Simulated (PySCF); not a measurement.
# ClFH4OSi2: NMR shifts at several levels of theory, part 2 of 2

PySCF 2.14.0. Atoms count from 0. The steps go on from the part before.

### 9 NMR shieldings: PBE0/aug-cc-pVDZ

The job: settings as JSON, then the geometry in Å.

```
{"job": {"kind": "nmr", "xc": "PBE0", "basis": "aug-cc-pVDZ", "pop": true}, "charge": 0, "multiplicity": 1}
F     -1.517139     1.835100     0.053384
Si    -1.568938     0.217627     0.024585
O     -0.096690    -0.352621    -0.443997
Si     1.537135    -0.314319    -0.222506
Cl     1.952123    -0.431131     1.795543
H     -2.563006    -0.195949    -0.992224
H     -1.889086    -0.247193     1.395748
H      2.097610     0.961010    -0.734042
H      2.122799    -1.499207    -0.893186
```

Method: GIAO PBE0/aug-cc-pVDZ NMR shielding, non-relativistic, gas phase.

Standard output:

```text
coarse grid: 9528 points
cycle   1  E = -1216.1442579897  dE =  4.088e-01  |g| = 8.295e-01  |ddm| = 6.989e+00
cycle   2  E = -1215.9377620969  dE =  2.065e-01  |g| = 1.341e+00  |ddm| = 3.164e+00
cycle   3  E = -1216.2697521325  dE = -3.320e-01  |g| = 1.030e-01  |ddm| = 1.932e+00
cycle   4  E = -1216.2718955104  dE = -2.143e-03  |g| = 5.171e-02  |ddm| = 3.221e-01
cycle   5  E = -1216.2724215365  dE = -5.260e-04  |g| = 1.323e-02  |ddm| = 8.239e-02
cycle   6  E = -1216.2724535774  dE = -3.204e-05  |g| = 2.719e-03  |ddm| = 2.635e-02
cycle   7  E = -1216.2724554112  dE = -1.834e-06  |g| = 4.166e-04  |ddm| = 6.053e-03
final grid: 79904 points
cycle   8  E = -1216.2893878793  dE = -4.387e-06  |g| = 4.615e-03  |ddm| = 6.625e-02
cycle   9  E = -1216.2893807415  dE =  7.138e-06  |g| = 7.656e-03  |ddm| = 1.802e-02
cycle  10  E = -1216.2893918744  dE = -1.113e-05  |g| = 3.256e-04  |ddm| = 1.130e-02
cycle  11  E = -1216.2893918972  dE = -2.279e-08  |g| = 9.892e-05  |ddm| = 7.570e-04
cycle  12  E = -1216.2893918988  dE = -1.602e-09  |g| = 3.176e-05  |ddm| = 1.875e-04
cycle  13  E = -1216.2893918990  dE = -1.892e-10  |g| = 7.253e-06  |ddm| = 6.589e-05
converged SCF energy = -1216.2893918990

GIAO shielding tensors (ppm)
atom      isotropic    diamagn.    paramagn.     s11        s22        s33       span
  0 F      352.284     472.872    -120.588    283.315    360.420    413.116    129.801
  1 Si     434.883     880.694    -445.811    416.487    437.670    450.492     34.005
  2 O      251.356     400.264    -148.908    226.081    253.463    274.524     48.443
  3 Si     430.943     885.395    -454.452    407.941    423.872    461.016     53.075
  4 Cl     924.442    1148.172    -223.729    773.817    967.773   1031.737    257.921
  5 H       26.135      27.019      -0.884     22.568     23.830     32.008      9.439
  6 H       25.937      27.009      -1.072     22.451     24.535     30.824      8.373
  7 H       25.487      26.425      -0.938     21.730     23.844     30.887      9.158
  8 H       25.662      26.267      -0.605     21.669     23.911     31.406      9.737
```

It took 20 s on 1 thread of Intel Xeon Platinum 8259CL at 2.50GHz, shared host; peak memory 0.84 GiB.

This run: δ F0 -158.1, Si3 -14.2, Si1 -18.2, O2 84.6, H7 5.82, H5 5.36 ppm (means over like atoms).

### 10 NMR shieldings: PBE0/IGLO-III

The job, as its differences from that of step 9:

```diff
@@ -1,2 +1,2 @@
-{"job": {"kind": "nmr", "xc": "PBE0", "basis": "aug-cc-pVDZ", "pop": true}, "charge": 0, "multiplicity": 1}
+{"job": {"kind": "nmr", "xc": "PBE0", "basis": "IGLO-III", "pop": true}, "charge": 0, "multiplicity": 1}
 F     -1.517139     1.835100     0.053384
```

Level: GIAO PBE0/IGLO-III NMR shielding, non-relativistic, gas phase.

Standard output:

```text
coarse grid: 9528 points
cycle   1  E = -1216.2385240153  dE =  2.696e-01  |g| = 9.285e-01  |ddm| = 2.319e+00
cycle   2  E = -1216.0095991882  dE =  2.289e-01  |g| = 1.477e+00  |ddm| = 9.541e-01
cycle   3  E = -1216.3730384656  dE = -3.634e-01  |g| = 1.150e-01  |ddm| = 6.111e-01
cycle   4  E = -1216.3748979332  dE = -1.859e-03  |g| = 7.145e-02  |ddm| = 1.137e-01
cycle   5  E = -1216.3757767137  dE = -8.788e-04  |g| = 1.505e-02  |ddm| = 3.774e-02
cycle   6  E = -1216.3758051114  dE = -2.840e-05  |g| = 4.756e-03  |ddm| = 8.600e-03
cycle   7  E = -1216.3758084007  dE = -3.289e-06  |g| = 9.386e-04  |ddm| = 2.927e-03
final grid: 79904 points
cycle   8  E = -1216.3967101309  dE = -6.352e-05  |g| = 5.989e-03  |ddm| = 1.575e-02
cycle   9  E = -1216.3967021711  dE =  7.960e-06  |g| = 8.660e-03  |ddm| = 6.050e-03
cycle  10  E = -1216.3967148621  dE = -1.269e-05  |g| = 1.022e-03  |ddm| = 3.870e-03
cycle  11  E = -1216.3967150110  dE = -1.489e-07  |g| = 2.495e-04  |ddm| = 5.406e-04
cycle  12  E = -1216.3967150228  dE = -1.181e-08  |g| = 7.311e-05  |ddm| = 2.410e-04
cycle  13  E = -1216.3967150239  dE = -1.132e-09  |g| = 1.707e-05  |ddm| = 4.560e-05
cycle  14  E = -1216.3967150240  dE = -4.638e-11  |g| = 3.638e-06  |ddm| = 1.036e-05
converged SCF energy = -1216.3967150240

GIAO shielding tensors (ppm)
atom      isotropic    diamagn.    paramagn.     s11        s22        s33       span
  0 F      330.351     472.808    -142.457    252.501    345.652    392.899    140.398
  1 Si     380.569     887.654    -507.085    362.218    384.270    395.218     33.001
  2 O      229.104     384.021    -154.917    215.704    224.407    247.200     31.497
  3 Si     370.642     887.442    -516.800    353.705    365.934    392.287     38.582
  4 Cl     887.468    1149.661    -262.193    721.404    931.869   1009.130    287.726
  5 H       26.236      28.622      -2.386     22.955     24.037     31.716      8.761
  6 H       26.023      29.138      -3.115     22.742     24.790     30.537      7.795
  7 H       25.582      28.491      -2.909     22.092     24.006     30.648      8.556
  8 H       25.767      28.053      -2.286     22.009     24.093     31.199      9.190
```

Run time: 32 s. Hardware: 1 thread of Intel Xeon Platinum 8259CL at 2.50GHz, shared host; peak memory 0.97 GiB.

This run: δ F0 -155.7, Si3 -25.3, Si1 -35.2, O2 98.1, H7 5.70, H5 5.24 ppm (means over like atoms).

### 11 NMR shieldings: PBE0/pcSseg-0

The job, as its differences from that of step 10:

```diff
@@ -1,2 +1,2 @@
-{"job": {"kind": "nmr", "xc": "PBE0", "basis": "IGLO-III", "pop": true}, "charge": 0, "multiplicity": 1}
+{"job": {"kind": "nmr", "xc": "PBE0", "basis": "pcSseg-0", "pop": true}, "charge": 0, "multiplicity": 1}
 F     -1.517139     1.835100     0.053384
```

With the program's defaults for keys left out, this is: GIAO PBE0/pcSseg-0 NMR shielding, non-relativistic, gas phase.

Standard output:

```text
coarse grid: 9528 points
cycle   1  E = -1214.3995762279  dE =  3.500e-01  |g| = 8.626e-01  |ddm| = 2.980e+00
cycle   2  E = -1214.2596952073  dE =  1.399e-01  |g| = 1.258e+00  |ddm| = 2.080e+00
cycle   3  E = -1214.5366847995  dE = -2.770e-01  |g| = 1.266e-01  |ddm| = 1.289e+00
cycle   4  E = -1214.5403661581  dE = -3.681e-03  |g| = 4.443e-02  |ddm| = 2.059e-01
cycle   5  E = -1214.5406793324  dE = -3.132e-04  |g| = 1.366e-02  |ddm| = 4.554e-02
cycle   6  E = -1214.5407127518  dE = -3.342e-05  |g| = 2.405e-03  |ddm| = 1.554e-02
cycle   7  E = -1214.5407140730  dE = -1.321e-06  |g| = 2.506e-04  |ddm| = 3.581e-03
final grid: 79904 points
cycle   8  E = -1214.6196090795  dE = -7.862e-06  |g| = 4.607e-03  |ddm| = 9.094e-03
cycle   9  E = -1214.6196047425  dE =  4.337e-06  |g| = 6.872e-03  |ddm| = 8.981e-03
cycle  10  E = -1214.6196122594  dE = -7.517e-06  |g| = 4.155e-04  |ddm| = 5.752e-03
cycle  11  E = -1214.6196122900  dE = -3.067e-08  |g| = 8.991e-05  |ddm| = 4.429e-04
cycle  12  E = -1214.6196122914  dE = -1.384e-09  |g| = 1.619e-05  |ddm| = 1.051e-04
cycle  13  E = -1214.6196122915  dE = -6.639e-11  |g| = 2.969e-06  |ddm| = 2.470e-05
converged SCF energy = -1214.6196122915

GIAO shielding tensors (ppm)
atom      isotropic    diamagn.    paramagn.     s11        s22        s33       span
  0 F      368.455     474.183    -105.728    286.443    330.859    488.063    201.621
  1 Si     380.017     874.147    -494.131    347.037    369.004    424.009     76.972
  2 O      287.254     407.823    -120.569    182.456    326.580    352.727    170.271
  3 Si     366.030     876.092    -510.062    318.508    362.959    416.621     98.113
  4 Cl     969.839    1147.273    -177.434    812.742    967.600   1129.174    316.432
  5 H       26.878      28.148      -1.270     22.527     24.379     33.727     11.200
  6 H       26.893      28.285      -1.392     22.765     25.208     32.707      9.942
  7 H       26.515      27.932      -1.418     21.888     24.713     32.943     11.056
  8 H       26.511      27.822      -1.311     21.659     24.510     33.363     11.704
```

It took 7.2 s on 1 thread of Intel Xeon Platinum 8259CL at 2.50GHz, shared host; peak memory 0.46 GiB.

Key values: δ F0 -190.1, Si3 -17.5, Si1 -31.5, O2 50.6, H7 6.32, H5 5.95 ppm (means over like atoms).

### 12 Side by side: NMR shifts

Shifts (ppm), means over like atoms, with basis size and wall time:

```tsv
run	H7	H5	F0	Si3	Si1	O2	Cl4	functions	time
PBE0/6-31G*	5.70	5.43	-139.6	3.7	-6.2	77.0	7	90	12 s
PBE0/6-311+G(2d,p)	5.83	5.33	-160.7	-19.1	-29.6	93.1	63	183	24 s
PBE0/def2-SVP	5.53	4.98	-127.2	-22.3	-35.2	90.4	34	102	11 s
PBE0/def2-TZVP	5.80	5.29	-149.3	-23.0	-33.4	103.5	47	197	27 s
PBE0/cc-pVDZ	5.55	5.02	-143.1	-14.6	-24.2	91.6	32	102	12 s
PBE0/cc-pVTZ	5.64	5.13	-150.7	-15.5	-23.1	96.6	46	218	31 s
PBE0/aug-cc-pVDZ	5.82	5.36	-158.1	-14.2	-18.2	84.6	43	163	20 s
PBE0/IGLO-III	5.70	5.24	-155.7	-25.3	-35.2	98.1	57	242	32 s
PBE0/pcSseg-0	6.32	5.95	-190.1	-17.5	-31.5	50.6	-17	65	7.2 s
```

### 13 What came out

This closing draws on all 2 parts.

```
                                                            quantity                 value
                                                         point group                    C1
                                rotational constants (main isotopes)  4.65, 1.18, 1.08 GHz
¹H shifts against TMS (PBE0/6-31G*, means over atoms taken as alike)        5.70, 5.43 ppm
                              ¹⁹F shifts against CFCl3 (PBE0/6-31G*)            -139.6 ppm
                               ²⁹Si shifts against TMS (PBE0/6-31G*)         3.7, -6.2 ppm
                                ¹⁷O shifts against H2O (PBE0/6-31G*)              77.0 ppm
                               ³⁵Cl shifts against HCl (PBE0/6-31G*)                 7 ppm
                                           range of the shift of Cl4         -17 to 63 ppm
```

What this shows: Single values in the summary come from the first run of each kind that ended normally (PBE0/6-31G*), which need not be the best level. Over 13 steps the energy fell by 0.322 eV; of the close pairs, Si3–Cl4 changed most, 1.989 to 2.064 Å. At PBE0/6-31G*: The widest tensor belongs to Cl4: span 266 ppm, with a paramagnetic part of -225 ppm. In ppm, Cl4 moves most: its shift spreads over 81 ppm, from -17 (PBE0/pcSseg-0) to 63 (PBE0/6-311+G(2d,p)).
